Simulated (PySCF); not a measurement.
# C2H5F3SeSi: a tour of settings, part 2 of 2

PySCF 2.14.0. Atoms count from 0. The steps go on from the part before.

## (5) Indirect couplings: PBE0/def2-SVP in chloroform

Job settings and geometry (Å):

```
{"job": {"kind": "j", "xc": "PBE0", "basis": "def2-SVP", "solvent": "chloroform", "scf": {"conv": 1e-07, "damp": 0.1}}, "charge": 0, "multiplicity": 1}
F     -0.468920     1.080955     1.278564
C     -1.432795     0.659602     0.440388
F     -1.653077     1.655457    -0.420672
F     -2.546165     0.538993     1.185645
C     -1.075683    -0.634417    -0.239628
Se     0.463026    -0.393512    -1.436732
Si     2.144265    -0.155147     0.116130
H     -0.851264    -1.388298     0.516072
H     -1.921744    -0.953687    -0.849765
H      2.261320     1.245057     0.501150
H      3.318911    -0.647199    -0.591356
H      1.763324    -1.008491     1.238896
```

With the program's defaults for keys left out, this is: PBE0/def2-SVP indirect spin-spin coupling, non-relativistic, IEF-PCM chloroform.

The program printed:

```text
damping 0.10 in the first 6 cycles
final grid: 109088 points
cycle   1  E = -3068.2405430722  dE = -9.077e-02  |g| = 8.687e-01  |ddm| = 3.517e+00
cycle   2  E = -3068.2045759423  dE =  3.597e-02  |g| = 1.012e+00  |ddm| = 1.299e+00
cycle   3  E = -3068.1761641008  dE =  2.841e-02  |g| = 1.073e+00  |ddm| = 1.378e+00
cycle   4  E = -3068.0861109860  dE =  9.005e-02  |g| = 1.325e+00  |ddm| = 1.582e+00
cycle   5  E = -3068.0276214805  dE =  5.849e-02  |g| = 1.406e+00  |ddm| = 1.800e+00
cycle   6  E = -3067.5480599388  dE =  4.796e-01  |g| = 2.226e+00  |ddm| = 2.454e+00
cycle   7  E = -3067.0571708319  dE =  4.909e-01  |g| = 2.643e+00  |ddm| = 3.269e+00
cycle   8  E = -3068.3688434914  dE = -1.312e+00  |g| = 1.495e-01  |ddm| = 1.875e+00
cycle   9  E = -3068.3705502050  dE = -1.707e-03  |g| = 1.224e-01  |ddm| = 2.491e-01
cycle  10  E = -3068.3742205490  dE = -3.670e-03  |g| = 1.413e-02  |ddm| = 1.194e-01
cycle  11  E = -3068.3742657206  dE = -4.517e-05  |g| = 2.226e-03  |ddm| = 1.576e-02
cycle  12  E = -3068.3742667042  dE = -9.836e-07  |g| = 6.279e-04  |ddm| = 2.874e-03
cycle  13  E = -3068.3742667700  dE = -6.577e-08  |g| = 2.922e-04  |ddm| = 7.928e-04
converged SCF energy = -3068.3742667700

Indirect spin-spin couplings (Hz)
  i      j    bonds     total        FC       PSO       DSO        SD
  0 F    1 C    1   -381.675  -364.873   -25.911     1.679     7.431
  0 F    2 F    2    363.872   331.766   -11.434     0.314    43.226
  0 F    3 F    2    364.305   336.044   -14.047     0.146    42.163
  0 F    4 C    2     67.574    69.482    -2.991     0.294     0.789
  0 F    6 Si   4    -13.978   -14.085     0.157    -0.243     0.193
  0 F    7 H    3      3.467     2.878     0.222     0.810    -0.444
  0 F    8 H    3     34.314    35.529     0.497    -1.689    -0.023
  0 F    9 H    5     15.330    14.471    -1.107     1.801     0.164
  0 F   10 H    5     11.055    11.999     0.060    -1.051     0.046
  0 F   11 H    5      7.557     6.955    -0.902     1.374     0.131
  1 C    2 F    1   -384.236  -362.903   -29.493     1.660     6.499
  1 C    3 F    1   -411.135  -393.942   -26.168     1.578     7.397
  1 C    4 C    1    140.339   141.283    -1.441     0.497         -
  1 C    6 Si   3      0.158     0.156     0.003    -0.020     0.018
  1 C    7 H    2     -6.442    -6.784    -0.197     0.539         -
  1 C    8 H    2     -7.770    -8.116    -0.191     0.536         -
  1 C    9 H    4      1.388     1.331    -0.032     0.089         -
  1 C   10 H    4     -0.213     0.029     0.059    -0.302         -
  1 C   11 H    4     -0.204    -0.297    -0.072     0.165         -
  2 F    3 F    2    347.787   322.692   -16.717     0.052    41.760
  2 F    4 C    2     68.507    70.612    -3.168     0.269     0.793
  2 F    7 H    3     32.179    33.383     0.567    -1.723    -0.049
  2 F    8 H    3      1.703     0.995     0.482     0.524    -0.299
  2 F    9 H    5      0.532     0.208     0.176     0.203    -0.055
  2 F   10 H    5     -0.923    -0.147     0.434    -1.190    -0.020
  2 F   11 H    5      0.356     0.600     0.651    -0.839    -0.057
  3 F    4 C    2     61.793    64.636    -3.079     0.226     0.009
  3 F    6 Si   4      1.061     0.974    -0.071     0.164    -0.006
  3 F    7 H    3      1.796     1.345     0.360     0.444    -0.354
  3 F    8 H    3      3.895     3.521     0.253     0.575    -0.454
  3 F    9 H    5      0.596     0.844     0.503    -0.787     0.036
  3 F   10 H    5      2.669     3.383     0.513    -1.224    -0.003
  3 F   11 H    5      0.795     0.657     0.464    -0.278    -0.048
  4 C    6 Si   2      3.117     2.908     0.170     0.001     0.038
  4 C    7 H    1    188.234   186.587     0.159     1.488         -
  4 C    8 H    1    189.867   188.230     0.166     1.471         -
  4 C    9 H    3     -0.511    -0.408     0.030    -0.133         -
  4 C   10 H    3      5.692     6.078     0.050    -0.436         -
  4 C   11 H    3      4.609     4.431    -0.134     0.313         -
  6 Si   7 H    3     -2.231    -2.245     0.064    -0.126     0.077
  6 Si   8 H    3     -5.536    -5.780    -0.132     0.376    -0.000
  6 Si   9 H    1   -203.870  -203.928     0.756    -0.380    -0.319
  6 Si  10 H    1   -194.308  -194.382     0.712    -0.354    -0.283
  6 Si  11 H    1   -191.949  -191.985     0.699    -0.394    -0.269
  7 H    8 H    2    -12.967   -13.668     1.616    -0.915         -
  7 H    9 H    4     -0.417     0.044     0.207    -0.668         -
  7 H   10 H    4     -0.676     0.150     0.163    -0.989         -
  7 H   11 H    4      1.394    -0.027    -1.093     2.514         -
  8 H    9 H    4     -0.737     0.190     0.735    -1.662         -
  8 H   10 H    4     -0.362     0.887     0.604    -1.853         -
  8 H   11 H    4     -0.523    -0.199     0.588    -0.912         -
  9 H   10 H    2      6.318     7.727     0.527    -1.935         -
  9 H   11 H    2      5.096     6.409     0.415    -1.727         -
 10 H   11 H    2     -0.449     0.930     0.500    -1.879         -
```

Run time: 31 s. Hardware: 1 thread of AMD EPYC 9R14, shared host; peak memory 0.92 GiB.

This basis has no tight s functions, so the Fermi-contact terms are rough.

Beyond four bonds or across contacts, the largest of 1 Hz or more: F0–H9 15.3 Hz, F0–H10 11.1 Hz, F0–H11 7.6 Hz, F3–H10 2.7 Hz.

Couplings of 1 Hz or more over one to four bonds, nine at most for each number, with means over like pairs (isotopes 13C, 19F, 1H, 29Si):

```tsv
pair	bonds	J (Hz)	Fermi contact (Hz)
F0–C1	1	-392.3	-373.9
Si6–H9	1	-196.7	-196.8
C4–H7	1	189.1	187.4
C1–C4	1	140.3	141.3
F0–F2	2	358.7	330.2
F0–C4	2	66.0	68.2
H7–H8	2	-13.0	-13.7
C1–H7	2	-7.1	-7.4
H9–H10	2	3.7	5.0
C4–Si6	2	3.1	2.9
F0–H7	3	12.9	12.9
Si6–H7	3	-3.9	-4.0
C4–H9	3	3.3	3.4
F0–Si6	4	-4.3	-4.4
```

Means hide unlike values in this fixed geometry: H9–H10 from -0.4 to 6.3 Hz; F0–H7 from 1.7 to 34.3 Hz; C4–H9 from -0.5 to 5.7 Hz. They hold only if the pairs exchange fast.

The spin-dipole term was solved for some atoms only; pairs without it lack that part.

The response was solved for the nuclei of C, F, H, Si alone, so couplings that need other nuclei can be missing.

Shifts (PBE0/pcSseg-1, unscaled) and these couplings together give the proton spectrum at 400 MHz below.

¹H NMR δ 4.75 (q, J = 4.2 Hz, 3H), 2.94 (q, J = 12.9 Hz, 2H). The letters are first-order; like nuclei with unlike couplings give more lines.

## (6) NMR shieldings: mPW1PW91/STO-3G in dimethylsulfoxide

Same as in step 5 but for these lines:

```diff
@@ -1,2 +1,2 @@
-{"job": {"kind": "j", "xc": "PBE0", "basis": "def2-SVP", "solvent": "chloroform", "scf": {"conv": 1e-07, "damp": 0.1}}, "charge": 0, "multiplicity": 1}
+{"job": {"kind": "nmr", "xc": "mPW1PW91", "basis": "STO-3G", "solvent": "dimethylsulfoxide", "pop": true, "grid": 4}, "charge": 0, "multiplicity": 1}
 F     -0.468920     1.080955     1.278564
```

Level: GIAO mPW1PW91/STO-3G NMR shielding, non-relativistic, IEF-PCM dimethylsulfoxide.

The program printed:

```text
coarse grid: 52368 points
cycle   1  E = -3034.4359954766  dE = -2.172e+00  |g| = 8.245e-01  |ddm| = 4.262e+00
cycle   2  E = -3034.4971660505  dE = -6.117e-02  |g| = 8.167e-01  |ddm| = 2.409e+00
cycle   3  E = -3034.6937548895  dE = -1.966e-01  |g| = 6.414e-02  |ddm| = 1.121e+00
cycle   4  E = -3034.6951333636  dE = -1.378e-03  |g| = 2.222e-02  |ddm| = 1.409e-01
cycle   5  E = -3034.6952916544  dE = -1.583e-04  |g| = 3.689e-03  |ddm| = 3.779e-02
cycle   6  E = -3034.6952971275  dE = -5.473e-06  |g| = 8.013e-04  |ddm| = 7.797e-03
final grid: 281368 points
cycle   7  E = -3034.6952820919  dE = -1.274e-07  |g| = 5.770e-04  |ddm| = 2.416e-03
cycle   8  E = -3034.6952821414  dE = -4.947e-08  |g| = 4.588e-04  |ddm| = 1.721e-03
cycle   9  E = -3034.6952822160  dE = -7.463e-08  |g| = 4.917e-05  |ddm| = 7.562e-04
cycle  10  E = -3034.6952822169  dE = -8.145e-10  |g| = 3.219e-06  |ddm| = 7.706e-05
converged SCF energy = -3034.6952822169

GIAO shielding tensors (ppm)
atom      isotropic    diamagn.    paramagn.     s11        s22        s33       span
  0 F      398.860     458.006     -59.146    360.109    402.811    433.660     73.551
  1 C      136.771     254.820    -118.049    116.914    144.140    149.259     32.346
  2 F      397.177     454.738     -57.560    355.216    403.017    433.298     78.082
  3 F      393.406     453.194     -59.788    352.470    399.939    427.809     75.339
  4 C      212.233     247.888     -35.655    196.164    216.019    224.515     28.351
  5 Se    2659.524    2976.693    -317.169   2434.404   2512.021   3032.146    597.742
  6 Si     583.779     869.672    -285.893    543.799    569.479    638.060     94.261
  7 H       31.697      32.125      -0.429     25.547     29.497     40.046     14.499
  8 H       31.397      30.272       1.125     24.265     28.996     40.932     16.667
  9 H       30.907      31.635      -0.728     26.373     29.071     37.277     10.905
 10 H       30.817      30.093       0.725     25.749     27.971     38.732     12.984
 11 H       30.950      32.315      -1.366     26.223     29.515     37.111     10.888
```

Run time: 9.4 s. Hardware: 1 thread of AMD EPYC 9R14, shared host; peak memory 0.57 GiB.

This run: σ C1 136.8, C4 212.2, F0 396.5, Se5 2660, H9 30.89, H7 31.55 ppm (means over like atoms).

## (7) Side by side: NMR shifts

Isotropic shieldings (ppm), means over like atoms, with basis size and wall time:

```tsv
run	C1	C4	H9	H7	F0	Se5	Si6	functions	time
PBE0/pcSseg-1	51.2	150.5	26.96	28.77	252.0	2021	400.0	175	23 s
mPW1PW91/STO-3G in dimethylsulfoxide	136.8	212.2	30.89	31.55	396.5	2660	583.8	57	9.4 s
```

## (8) What came out

The summary covers parts 1 to 2.

| quantity | value |
| --- | --- |
| ¹³C shifts against TMS (PBE0/pcSseg-1) | 135.7, 36.4 ppm |
| ¹H shifts against TMS (PBE0/pcSseg-1, means over atoms taken as alike) | 4.75, 2.94 ppm |
| ¹⁹F shifts against CFCl3 (PBE0/pcSseg-1, means over atoms taken as alike) | -81.0 ppm |
| ⁷⁷Se shifts against Me2Se (PBE0/pcSseg-1) | -262 ppm |
| ²⁹Si shifts against TMS (PBE0/pcSseg-1) | -50.8 ppm |
| lowest singlet (PBE0/def2-SVPD) | 4.95 eV (251 nm), f = 0.000 |
| brightest single state of those computed | state 2, 5.31 eV, f = 0.015 |
| lowest triplet | 4.40 eV |
| largest coupling of the table (PBE0/def2-SVP) | ¹J(F,C) F0–C1, -392.3 Hz (mean over like pairs) |
| range of the shielding of Se5 | 2021 to 2660 ppm |
| property runs in this session | 5, of which 0 failed and 2 gave unsound results |

What this shows: Single values in the summary come from the first sound run of each kind (PBE0/pcSseg-1; PBE0/def2-SVPD; PBE0/def2-SVP), which need not be the best level. At PBE0/pcSseg-1: The largest span, 949 ppm, is at Se5, where the paramagnetic term is -980 ppm. The lowest singlet, at 4.95 eV, is HOMO→LUMO 0.90, HOMO→LUMO+1 0.08 and is dark; of the 6 states computed, the strongest absorption comes from state 2 at 5.31 eV. The lowest triplet lies 0.54 eV below the lowest singlet (triplets in Tamm-Dancoff, singlets in full TDDFT). In the run at PBE0/def2-SVP, the largest coupling of the table is F0–C1 (mean over like pairs), -392.3 Hz, of which the Fermi-contact term gives -373.9 Hz. Couplings across rotatable bonds belong to this one conformer; where others are populated, the observed values are averages. Density functionals describe couplings to fluorine poorly, F–F couplings above all, so those rows are rough. Across the 2 runs the shielding of Se5 moves most, between 2021 (PBE0/pcSseg-1) and 2660 ppm (mPW1PW91/STO-3G in dimethylsulfoxide). A minimal basis is unusable for shieldings, so that end is no result. Spin-orbit coupling is left out, which matters for shieldings and couplings at and beside the heavy atoms. Couplings from bases without tight functions are rough.
